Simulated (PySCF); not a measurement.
# C₃H₁₂AlNS: a tour of settings

Aim: see how C₃H₁₂AlNS (`C[NH][AlH2-][S+](C)C`) answers to the choice of functional, basis, grid and SCF options, and what happens with inputs that are wrong on purpose.

Programs: PySCF 2.14.0, with density-fitted response routines of our own. Each step states its level of theory. These are calculated values for one molecule, in the gas phase or a continuum, unless marked as measured. Atoms are numbered from 0 throughout.

## (1) Starting geometry

18 atoms, charge 0, multiplicity 1; geometry from: GFN2-xTB.

Bonds of the start (Å): C0–N1 1.46, N1–Al2 1.79, Al2–S3 2.47, S3–C4 1.81, S3–C5 1.81, C0–H6 1.09, C0–H7 1.09, C0–H8 1.10, N1–H9 1.02, Al2–H10 1.56, Al2–H11 1.57, C4–H12 1.09, C4–H13 1.09, C4–H14 1.09, C5–H15 1.09, C5–H16 1.09, C5–H17 1.09.

## (2) Indirect couplings: B97-D/pcseg-1

What the job is given:

```
{"job": {"kind": "j", "xc": "B97-D", "basis": "pcseg-1"}, "charge": 0, "multiplicity": 1}
C      3.154861     0.130416     0.076551
N      1.841913     0.012091    -0.544920
Al     0.446581    -0.765497     0.264141
S     -1.254277    -0.247970    -1.450906
C     -2.502984    -1.028936    -0.402531
C     -1.438739     1.484490    -0.949760
H      3.903828    -0.493900    -0.421425
H      3.075644    -0.199046     1.112719
H      3.515817     1.164254     0.072749
H      1.901137     0.351170    -1.501476
H      0.213103    -2.303621     0.258734
H     -0.236654     0.019208     1.440054
H     -2.626662    -2.044023    -0.766022
H     -3.437813    -0.485174    -0.497066
H     -2.162771    -1.044858     0.633817
H     -2.487541     1.758826    -1.007180
H     -0.863559     2.077871    -1.653052
H     -1.050643     1.621016     0.059157
```

Method: B97-D/pcseg-1 indirect spin-spin coupling, non-relativistic, gas phase.

Run with:

```bash
$ OMP_NUM_THREADS=1 python probes_run.py task.json out
```

One launch serves the whole session: the jobs run in the order shown.

What it wrote:

```text
coarse grid: 15008 points
cycle   1  E = -816.5992767824  dE =  1.577e-01  |g| = 6.030e-01  |ddm| = 4.040e+00
cycle   2  E = -816.3617328196  dE =  2.375e-01  |g| = 1.146e+00  |ddm| = 2.559e+00
cycle   3  E = -816.6899744130  dE = -3.282e-01  |g| = 1.577e-01  |ddm| = 2.063e+00
cycle   4  E = -816.6960758298  dE = -6.101e-03  |g| = 5.667e-02  |ddm| = 2.366e-01
cycle   5  E = -816.6967970863  dE = -7.213e-04  |g| = 1.789e-02  |ddm| = 6.885e-02
cycle   6  E = -816.6968853498  dE = -8.826e-05  |g| = 4.679e-03  |ddm| = 2.883e-02
cycle   7  E = -816.6968924449  dE = -7.095e-06  |g| = 7.601e-04  |ddm| = 7.969e-03
final grid: 132720 points
cycle   8  E = -816.7252902526  dE = -2.511e-05  |g| = 1.272e-02  |ddm| = 3.795e-02
cycle   9  E = -816.7251941671  dE =  9.609e-05  |g| = 2.355e-02  |ddm| = 4.003e-02
cycle  10  E = -816.7253301996  dE = -1.360e-04  |g| = 1.619e-03  |ddm| = 2.661e-02
cycle  11  E = -816.7253308193  dE = -6.197e-07  |g| = 4.128e-04  |ddm| = 2.179e-03
cycle  12  E = -816.7253308624  dE = -4.313e-08  |g| = 7.855e-05  |ddm| = 5.819e-04
cycle  13  E = -816.7253308644  dE = -1.951e-09  |g| = 2.113e-05  |ddm| = 1.485e-04
cycle  14  E = -816.7253308645  dE = -1.155e-10  |g| = 7.126e-06  |ddm| = 3.501e-05
converged SCF energy = -816.7253308645

Indirect spin-spin couplings (Hz)
  i      j    bonds     total        FC       PSO       DSO        SD
  0 C    1 N    1    -10.819    -9.883    -0.245    -0.081    -0.610
  0 C    2 Al   2      4.739     4.616     0.153    -0.031         -
  0 C    3 S    3      1.134     1.142     0.005    -0.013         -
  0 C    6 H    1    135.076   133.927     0.475     0.674         -
  0 C    7 H    1    129.552   128.266     0.562     0.724         -
  0 C    8 H    1    134.632   133.473     0.484     0.675         -
  0 C    9 H    2     -2.295    -2.366     0.418    -0.347         -
  0 C   10 H    3     -0.391    -0.276     0.075    -0.189         -
  0 C   11 H    3      0.042     0.112     0.051    -0.121         -
  1 N    2 Al   1    -64.882   -66.938     2.252    -0.054    -0.141
  1 N    3 S    2     -1.465    -1.474     0.016    -0.004    -0.004
  1 N    4 C    3     -1.261    -1.302     0.018     0.022     0.002
  1 N    5 C    3     -0.090    -0.097     0.012    -0.011     0.005
  1 N    6 H    2      0.139     0.333    -0.295     0.089     0.012
  1 N    7 H    2     -1.910    -1.648    -0.306     0.046    -0.002
  1 N    8 H    2     -0.010     0.192    -0.293     0.087     0.005
  1 N    9 H    1    -66.872   -62.715    -3.218    -0.415    -0.524
  1 N   10 H    2     -3.933    -4.043     0.020     0.109    -0.019
  1 N   11 H    2     -5.719    -5.818     0.036     0.075    -0.013
  1 N   13 H    4     -0.842    -0.908    -0.043     0.108     0.001
  1 N   16 H    4     -0.232    -0.209     0.031    -0.067     0.013
  2 Al   4 C    2      5.498     5.406     0.059     0.034         -
  2 Al   5 C    2      0.858     0.978    -0.139     0.020         -
  2 Al   6 H    3      2.394     2.485     0.168    -0.258         -
  2 Al   7 H    3      3.909     4.000    -0.236     0.145         -
  2 Al   8 H    3      4.189     4.283     0.215    -0.310         -
  2 Al   9 H    2      9.463    10.584    -0.668    -0.453         -
  2 Al  10 H    1    277.163   278.063    -1.308     0.408         -
  2 Al  11 H    1    276.523   277.505    -1.423     0.441         -
  2 Al  12 H    3      0.313     0.322     0.038    -0.046         -
  2 Al  13 H    3      4.017     4.097     0.190    -0.270         -
  2 Al  14 H    3      3.254     2.956    -0.100     0.398         -
  2 Al  15 H    3      1.618     1.775     0.113    -0.271         -
  2 Al  16 H    3     -0.033     0.138    -0.067    -0.104         -
  2 Al  17 H    3      2.200     2.103    -0.237     0.334         -
  3 S    4 C    1     -6.595    -7.696     1.063     0.038         -
  3 S    5 C    1     -7.032    -8.172     1.102     0.038         -
  3 S    9 H    3      0.610     0.490     0.061     0.058         -
  3 S   10 H    2      4.454     4.431     0.009     0.014         -
  3 S   11 H    2     -0.272    -0.150    -0.126     0.004         -
  3 S   12 H    2      4.382     3.974     0.435    -0.028         -
  3 S   13 H    2     -0.329    -0.484     0.195    -0.040         -
  3 S   14 H    2     -0.234    -0.264     0.063    -0.032         -
  3 S   15 H    2     -0.281    -0.443     0.201    -0.038         -
  3 S   16 H    2      4.696     4.294     0.426    -0.025         -
  3 S   17 H    2     -0.381    -0.367     0.016    -0.030         -
  4 C    5 C    2     -0.565    -0.551    -0.013    -0.001         -
  4 C   10 H    3      3.112     2.969    -0.040     0.183         -
  4 C   11 H    3      4.728     4.637    -0.073     0.164         -
  4 C   12 H    1    137.482   136.291     0.450     0.741         -
  4 C   13 H    1    136.942   135.715     0.468     0.758         -
  4 C   14 H    1    142.217   141.086     0.331     0.800         -
  4 C   15 H    3      3.427     3.284     0.032     0.111         -
  4 C   16 H    3      7.400     7.646     0.223    -0.469         -
  4 C   17 H    3      0.448     0.398     0.046     0.005         -
  5 C    6 H    5      0.365     0.431     0.107    -0.174         -
  5 C   10 H    3      3.148     3.383     0.065    -0.300         -
  5 C   11 H    3      7.441     7.342    -0.108     0.207         -
  5 C   12 H    3      7.124     7.374     0.221    -0.470         -
  5 C   13 H    3      3.422     3.279     0.024     0.119         -
  5 C   14 H    3      0.426     0.390     0.040    -0.004         -
  5 C   15 H    1    135.783   134.566     0.461     0.756         -
  5 C   16 H    1    136.751   135.552     0.451     0.748         -
  5 C   17 H    1    144.259   143.197     0.274     0.788         -
  6 H    7 H    2     -7.570    -7.128     2.021    -2.463         -
  6 H    8 H    2     -3.598    -3.096     2.074    -2.576         -
  6 H    9 H    3      1.199     1.242     0.704    -0.747         -
  6 H   11 H    4     -0.574     0.015     0.652    -1.241         -
  6 H   12 H    6     -0.290    -0.002     0.281    -0.569         -
  6 H   13 H    6     -0.395    -0.013     0.450    -0.832         -
  6 H   14 H    6     -0.352     0.007     0.300    -0.659         -
  6 H   15 H    6     -0.204     0.162     0.550    -0.916         -
  6 H   17 H    6     -0.247     0.006     0.421    -0.674         -
  7 H    8 H    2     -7.980    -7.524     2.015    -2.471         -
  7 H    9 H    3     10.383    11.362     2.542    -3.520         -
  7 H   11 H    4      0.513     0.414    -0.338     0.437         -
  7 H   12 H    6     -0.339    -0.000     0.248    -0.588         -
  7 H   13 H    6     -0.389    -0.017     0.355    -0.726         -
  7 H   14 H    6     -0.242     0.004    -0.039    -0.207         -
  7 H   15 H    6     -0.321     0.021     0.449    -0.791         -
  7 H   16 H    6     -0.172     0.019     0.317    -0.508         -
  8 H    9 H    3      1.675     1.653     0.606    -0.584         -
  8 H   10 H    4     -0.625     0.040     0.700    -1.365         -
  8 H   12 H    6     -0.368     0.006     0.416    -0.790         -
  8 H   13 H    6     -0.330     0.008     0.393    -0.730         -
  8 H   14 H    6     -0.315     0.003     0.270    -0.588         -
  9 H   10 H    3     -0.894    -0.013     0.677    -1.557         -
  9 H   11 H    3      0.082     1.067     0.835    -1.820         -
  9 H   12 H    5     -0.505    -0.015     0.340    -0.830         -
  9 H   13 H    5     -0.585    -0.020     0.476    -1.041         -
  9 H   14 H    5     -0.641    -0.041     0.379    -0.978         -
  9 H   15 H    5     -0.357    -0.020     0.486    -0.822         -
  9 H   16 H    5      0.677     0.089    -0.771     1.359         -
 10 H   11 H    2     16.677    17.942     0.154    -1.419         -
 10 H   12 H    4      1.617     1.004    -0.375     0.988         -
 10 H   13 H    4      0.783     1.153     0.701    -1.071         -
 10 H   14 H    4      0.269    -0.461    -0.650     1.380         -
 10 H   15 H    4      0.223     0.941     0.539    -1.256         -
 10 H   16 H    4     -0.945    -0.104     0.479    -1.321         -
 10 H   17 H    4     -0.873    -0.071     0.149    -0.952         -
 11 H   13 H    4     -0.333    -0.313     0.328    -0.348         -
 11 H   14 H    4     -0.569    -1.861    -1.263     2.555         -
 11 H   17 H    4     -0.205    -1.636    -1.435     2.866         -
 12 H   13 H    2     -9.348    -9.064     2.199    -2.483         -
 12 H   14 H    2     -8.740    -8.581     2.115    -2.275         -
 12 H   15 H    4     -0.495     0.040     0.777    -1.313         -
 12 H   16 H    4      1.027     1.960     1.012    -1.945         -
 12 H   17 H    4     -1.030    -0.330     0.897    -1.598         -
 13 H   14 H    2     -6.714    -6.490     2.135    -2.359         -
 13 H   15 H    4      1.169     0.324    -1.066     1.911         -
 13 H   16 H    4     -0.486     0.052     0.775    -1.313         -
 14 H   16 H    4     -1.016    -0.314     0.884    -1.585         -
 14 H   17 H    4      1.058     0.595    -0.547     1.010         -
 15 H   16 H    2     -9.102    -8.820     2.172    -2.454         -
 15 H   17 H    2     -6.486    -6.229     2.134    -2.390         -
 16 H   17 H    2     -8.682    -8.494     2.088    -2.276         -
```

It took 29 s on 1 thread of Arm Neoverse V1, shared host; peak memory 0.47 GiB.

This basis has no tight s functions, so the Fermi-contact terms are rough.

A choice of the couplings up to four bonds, sorted by the number of bonds, with means over like pairs; isotopes 27Al, 13C, 1H, 15N, 33S:

```
   pair  bonds  J (Hz)  Fermi contact (Hz)  dihedral (°)
Al2–H10      1   276.8               277.8             –
 C4–H12      1   138.9               137.7             –
  C0–H6      1   133.1               131.9             –
  N1–H9      1   -66.9               -62.7             –
 N1–Al2      1   -64.9               -66.9             –
  C0–N1      1   -10.8                -9.9             –
  S3–C4      1    -6.8                -7.9             –
H10–H11      2    16.7                17.9             –
 Al2–H9      2     9.5                10.6             –
H12–H13      2    -8.2                -7.9             –
  H6–H7      2    -6.4                -5.9             –
 N1–H10      2    -4.8                -4.9             –
 C0–Al2      2     4.7                 4.6             –
 Al2–C4      2     3.2                 3.2             –
  C0–H9      2    -2.3                -2.4             –
 S3–H10      2     2.1                 2.1             –
 C4–H10      3     4.6                 4.6             –
  H6–H9      3     4.4                 4.8             –
 C4–H15      3     3.7                 3.7             –
 Al2–H6      3     3.5                 3.6             –
Al2–H12      3     1.9                 1.9             –
  C0–S3      3     1.1                 1.1           174
```

Means hide unlike values in this fixed geometry: H6–H7 from -8.0 to -3.6 Hz; Al2–C4 from 0.9 to 5.5 Hz; S3–H10 from -0.3 to 4.5 Hz. They hold only if the pairs exchange fast.

The spin-dipole term was solved for some atoms only; pairs without it lack that part.

The response was solved for the nuclei of C, H, N alone, so couplings that need other nuclei can be missing.

Quadrupole couplings from the field gradients of the same density:

```
atom  isotope  eQq/h (MHz)     η
  S3      33S         38.9  0.70
 Al2     27Al         31.2  0.11
  N1      14N       -4.939  0.58
```

## (3) Indirect couplings: PBE0/pcSseg-1

Same as in step 2 but for these lines:

```diff
@@ -1,2 +1,2 @@
-{"job": {"kind": "j", "xc": "B97-D", "basis": "pcseg-1"}, "charge": 0, "multiplicity": 1}
+{"job": {"kind": "j", "xc": "PBE0", "basis": "pcSseg-1", "grid": 0, "scf": {"max_cycle": 63}}, "charge": 0, "multiplicity": 3}
 C      3.154861     0.130416     0.076551
```

With the program's defaults for keys left out, this is: PBE0/pcSseg-1.

What it wrote:

```text
NotImplementedError: this response code serves closed shells only; the SCF ended at -816.19881927 Eh with <S^2> = 2.0062
```

Wall time 11 s (1 thread of Arm Neoverse V1, shared host); peak memory 0.54 GiB.

Diagnosis: The input makes an open shell, and this response code serves closed shells alone. 

[end of part 1 of 2]
